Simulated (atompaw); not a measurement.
# Pseudopotential generation for In: PAW (atompaw), PBEsol

Task: generate the file, and judge it by its logarithmic derivatives, its ghosts and its cutoff.

Program: atompaw 4.2.0.5. Reference atom: PBEsol, scalar-relativistic, spherical and spin-unpolarised. All values are calculated.

### Step 1. The design

Typed settings, in words:

| Quantity | Value |
| --- | --- |
| element | indium (In, Z = 49) |
| type | PAW |
| frozen core | [Ar] 3d10 4s2 |
| valence charge | 19 |
| reference configuration | 4p6 4d10 5s2 5p1 |
| partial waves | 5s (bound): rc 2.50 bohr; 5s channel at 1.45 Ry: rc 2.50 bohr; 4p (bound): rc 1.65 bohr; 5p (bound): rc 2.50 bohr; 4d (bound): rc 2.50 bohr; 4d channel at 0.35 Ry: rc 2.50 bohr |
| local potential | troulliermartins scheme with l = 3 at 1 Ry, radius 2.35 bohr |
| core correction | smooth core density matched at 2.30 bohr |
| augmentation charge | besselshape compensation charge, radius 2.30 bohr; PAW radius 2.50 bohr; waves and projectors: custom rrkj gramschmidtortho |

The outer shells as boxes (Hund's rule for the drawing; the calculation is spin-unpolarised):

```
[Ar] core
3d [↑↓][↑↓][↑↓][↑↓][↑↓]
4s [↑↓]
4p [↑↓][↑↓][↑↓]
4d [↑↓][↑↓][↑↓][↑↓][↑↓]
5s [↑↓]
5p [↑ ][  ][  ]
```

### Step 2. Generation

In.input

```
In 49
GGA-PBESOL scalarrelativistic loggrid 1500 logderivrange -8 5 326
5 5 4 0 0 0
5 1 1
0 0 0
c
c
c
c
v
c
c
v
v
c
v
2
2.50 2.30 2.35 2.30
y
1.45
n
n
y
0.35
n
custom rrkj gramschmidtortho besselshape
3 1 troulliermartins
2.50
2.50
1.65
2.50
2.50
2.50
PWSCFOUT
UPFDX 0.0125d0 UPFXMIN -7.d0 UPFZMESH 49.d0
END
```

On the command line:

```console
$ atompaw < In.input > In.log
```

Output in the file In (summary file):

```text
 Completed calculations for In (AE)

 Exchange-correlation type: GGA, Perdew-Burke-Ernzerhof modified (PBEsol)

 Radial integration grid is logarithmic 
 r0 =   1.7725997E-04 h =   8.6857385E-03   n =      1500 rmax =   8.0000000E+01

 Scalar relativistic calculation

 AEatom converged in  32 iterations
   nz     =  49.00
   delta  =       3.070959994154E-17

 All Electron Orbital energies:         
  n  l      occupancy      energy
  1  0      2.0000000E+00 -2.0388153E+03
  2  0      2.0000000E+00 -3.0528823E+02
  3  0      2.0000000E+00 -5.7912206E+01
  4  0      2.0000000E+00 -8.7835244E+00
  5  0      2.0000000E+00 -6.0678872E-01
  2  1      6.0000000E+00 -2.7405965E+02
  3  1      6.0000000E+00 -4.7687378E+01
  4  1      6.0000000E+00 -5.7342776E+00
  5  1      1.0000000E+00 -1.8513019E-01
  3  2      1.0000000E+01 -3.1802158E+01
  4  2      1.0000000E+01 -1.3664223E+00

 Total energy
   Total                    :   -11757.91864702931525

 ---
 Completed calculations for In (SC)

 Exchange-correlation type: GGA, Perdew-Burke-Ernzerhof modified (PBEsol)

 Radial integration grid is logarithmic 
 r0 =   1.7725997E-04 h =   8.6857385E-03   n =      1500 rmax =   8.0000000E+01

 Scalar relativistic calculation

 SCatom converged in   3 iterations
   nz     =  49.00
   delta  =       4.513539090311E-17

 Valence Electron Orbital energies:         
  n  l      occupancy      energy
   5  0      2.0000000E+00 -6.0678872E-01
   4  1      6.0000000E+00 -5.7342776E+00
   5  1      1.0000000E+00 -1.8513019E-01
   4  2      1.0000000E+01 -1.3664223E+00

 Total energy
   Total                    :   -11757.91864702953535
   Valence                  :     -573.18476128455609

 PAW parameters: 
       lmax =            2
         rc =    2.5001439105240144     
        irc =         1101
   rc_shape =    2.3121339436317396     
    rc_vloc =    2.3526531245528131     
    rc_core =    2.3121339436317396     
   Vloc: Norm-conserving Troullier-Martins with l= 3;e=   1.0000E+00
   Projector type: RRKJ pseudization + Gram-Schmidt ortho.
   Bessel compensation charge shape zeroed at   2.3121E+00

 Number of basis functions     6
 No.   n  nodes  l      Energy         Cp coeff         Occ
  1    5    4    0   -0.6067887E+00  0.1000000E+01  0.2000000E+01
  2  999    5    0    0.1450000E+01  0.1343641E-01  0.0000000E+00
  3    4    2    1   -0.5734278E+01  0.1000000E+01  0.6000000E+01
  4    5    3    1   -0.1851302E+00  0.2990654E+00  0.1000000E+01
  5    4    1    2   -0.1366422E+01  0.1000000E+01  0.1000000E+02
  6  999    2    2    0.3500000E+00 -0.8692434E+00  0.0000000E+00

 Eigenvalues of overlap operator (in the basis of projectors):
    1        6.30092071E-04
    2        7.32978247E-01
    3        1.14298654E+00
    4        3.29143541E+00
    5        1.08063372E+02
    6        2.58004108E+03

 Orbital leakage outside PAW augmentation regions
   orb  is_core?  %out_of_sphere
   1 0    T           0.00
   2 0    T           0.00
   3 0    T           0.00
   4 0    T           0.01
   5 0    F          48.38
   2 1    T          -0.00
   3 1    T           0.00
   4 1    F           0.07
   5 1    F          77.59
   3 2    T           0.00
   4 2    F           2.34

 Summary of PAW energies
   Total valence energy     :   -573.20579428833651
   Smooth energy            :      6.07531663627037
   One center               :   -579.28111092460688
   Smooth kinetic           :     33.55470098634147
   Vloc energy              :    -25.40754570917384
   Smooth exch-corr         :     -9.29136682751127
   One-center xc            :   -304.29036206043156
```

Run time: 4 s. Hardware: 1 thread of Intel Xeon Platinum 8488C, shared host.

All-electron and pseudo partial waves u(r) = r·R(r), from the program's wave files:

```tsv
r (bohr)	5s AE	5s PS	4d AE	4d PS
0.096	-0.1339	0.0562	-0.2531	0.0004
0.192	0.1298	0.1120	-0.5097	0.0033
0.288	0.1971	0.1670	-0.3921	0.0109
0.385	0.0344	0.2213	-0.0623	0.0252
0.481	-0.1617	0.2735	0.2937	0.0471
0.577	-0.2890	0.3236	0.5895	0.0770
0.673	-0.3252	0.3715	0.7982	0.1145
0.769	-0.2857	0.4167	0.9232	0.1584
0.865	-0.1963	0.4592	0.9806	0.2069
0.962	-0.0793	0.4989	0.9887	0.2581
1.058	0.0449	0.5350	0.9635	0.3083
1.154	0.1661	0.5677	0.9175	0.3552
1.250	0.2775	0.5969	0.8597	0.3963
1.346	0.3754	0.6226	0.7964	0.4293
1.442	0.4587	0.6447	0.7315	0.4526
1.538	0.5274	0.6632	0.6677	0.4653
1.635	0.5828	0.6784	0.6060	0.4671
1.731	0.6249	0.6898	0.5486	0.4588
1.827	0.6559	0.6979	0.4953	0.4415
1.923	0.6771	0.7026	0.4463	0.4170
2.019	0.6898	0.7040	0.4014	0.3876
2.115	0.6953	0.7023	0.3607	0.3553
2.212	0.6947	0.6975	0.3234	0.3219
2.308	0.6890	0.6898	0.2900	0.2898
2.404	0.6790	0.6791	0.2600	0.2600
2.500	0.6657	0.6657	0.2329	0.2329
```

### Step 3. Scattering by logarithmic derivatives

Taken from the files of the generation run. The phase is arctan(r·u′/u) with u = r·R, unwrapped, with energies in Ry. A pole is an energy at which the radial function vanishes at the test radius. The pseudo phase is shifted by a multiple of π to meet the all-electron one at the reference energy. Levels narrower than the energy grid can be missing from the poles. The last column is the largest difference on the grid between −1 and +1 Ry.

```tsv
channel	radius (bohr)	reference (Ry)	poles AE	poles PS	window around the reference with phases within 0.05 rad (Ry)	largest difference near zero (rad)
s	2.50	-0.61	1.32	-1.78, 1.32	-1.7 to 4.9	0.000
p	2.50	-0.19	-5.74, 2.65	-5.74, 2.77	the whole range	0.005
d	2.50	-1.37	-1.22	-1.22	the whole range	0.000
```

Phases (rad) along the scan:

```tsv
E (Ry)	p AE	p PS	s AE	s PS
-8.00	1.421	1.421	1.419	4.559
-7.52	1.415	1.415	1.413	4.553
-7.04	1.409	1.409	1.406	4.547
-6.56	1.400	1.400	1.399	4.539
-6.08	1.384	1.384	1.390	4.531
-5.60	-1.717	-1.717	1.381	4.521
-5.12	-1.752	-1.752	1.369	4.509
-4.64	-1.767	-1.767	1.355	4.495
-4.16	-1.782	-1.781	1.337	4.478
-3.68	-1.799	-1.798	1.315	4.455
-3.20	-1.820	-1.819	1.285	4.425
-2.72	-1.847	-1.846	1.242	4.381
-2.24	-1.883	-1.883	1.175	4.312
-1.76	-1.937	-1.936	1.053	1.116
-1.28	-2.024	-2.023	0.769	0.772
-0.80	-2.186	-2.186	-0.059	-0.059
-0.32	-2.570	-2.570	-0.993	-0.993
0.16	-3.461	-3.460	-1.325	-1.325
0.64	-4.166	-4.162	-1.466	-1.466
1.12	-4.442	-4.437	-1.546	-1.546
1.60	-4.572	-4.566	-1.602	-1.602
2.08	-4.650	-4.642	-1.647	-1.647
2.56	-4.703	-4.694	-1.690	-1.690
3.04	-4.746	-4.734	-1.736	-1.737
3.52	-4.784	-4.768	-1.793	-1.794
4.00	-4.822	-4.800	-1.873	-1.877
4.48	-4.864	-4.832	-2.006	-2.020
4.96	-4.917	-4.869	-2.284	-2.343
```

### Step 4. Cutoff and ghost test in a Bessel basis

A separate test, outside the generator: the pseudo-atom's Hamiltonian at the reference potential is diagonalised in spherical Bessel functions j_l(qr) that vanish at 20 bohr, with q² up to the cutoff.

All-electron valence levels (Ry): 5s -0.6068, 4p -5.7343, 5p -0.1851, 4d -1.3664. The lowest levels of each channel (Ry) by cutoff; the last column sums, over occupied levels, occupation times the distance from the level at 400 Ry. A positive value at high cutoff is not a bound level.

```tsv
cutoff (Ry)	s #1	s #2	p #1	p #2	d #1	f #1	Σ f·Δε (mRy)
8	-0.6068	-0.0216	-1.9943	-0.1849	-0.9020	0.1006	27084.9
12	-0.6068	-0.0216	-4.8585	-0.1851	-1.3446	0.1006	5472.9
18	-0.9914	-0.6068	-5.6099	-0.1851	-1.3661	0.1005	750.2
25	-1.5995	-0.6068	-5.7248	-0.1851	-1.3663	0.1005	58.5
30	-1.7357	-0.6068	-5.7328	-0.1851	-1.3664	0.1005	9.5
35	-1.7732	-0.6068	-5.7332	-0.1851	-1.3664	0.1005	7.1
45	-1.7808	-0.6068	-5.7338	-0.1851	-1.3664	0.1005	2.8
55	-1.7817	-0.6068	-5.7342	-0.1851	-1.3664	0.1005	0.8
70	-1.7836	-0.6068	-5.7342	-0.1851	-1.3664	0.1005	0.6
400	-1.7837	-0.6068	-5.7343	-0.1851	-1.3664	0.1005	0.0
```

The sum stays within 10 mRy from 30 Ry and within 1 mRy from 55 Ry. The sum leaves out empty levels, which can need more. Ghost test: ghost state, bound below the all-electron valence or empty levels of the same l: s at -24.3 eV.

### Step 5. Summary of results

| quantity | value |
| --- | --- |
| cutoffs for 10 and 1 mRy, occupied levels | 30 Ry and 55 Ry |
| bound ghosts | s at -24.27 eV |
| largest phase difference near zero energy, channels read | 0.005 rad |
| lowest eigenvalue of the overlap (Bessel basis) | 0.361 (s) |
| share of valence orbitals outside the PAW sphere | 5s 48 %, 4p 0 %, 5p 78 %, 4d 2 % |
| UPF file | written |

It has a bound ghost (s), a state that the atom doesn't have, and that rules the file out. It counts as soft on the atom at that tolerance, with 30 Ry needed at the looser tolerance. The slowest occupied level is 4p: taken alone it needs 40 Ry to come within 1 mRy, against 18 Ry for 4d. Near zero energy the phases of the channels with partial waves agree within 0.005 rad. The pseudo curves have a pole with no partner nearby in the atom's: s at -1.78 Ry. These are tests on the free atom; a crystal test is still owed.
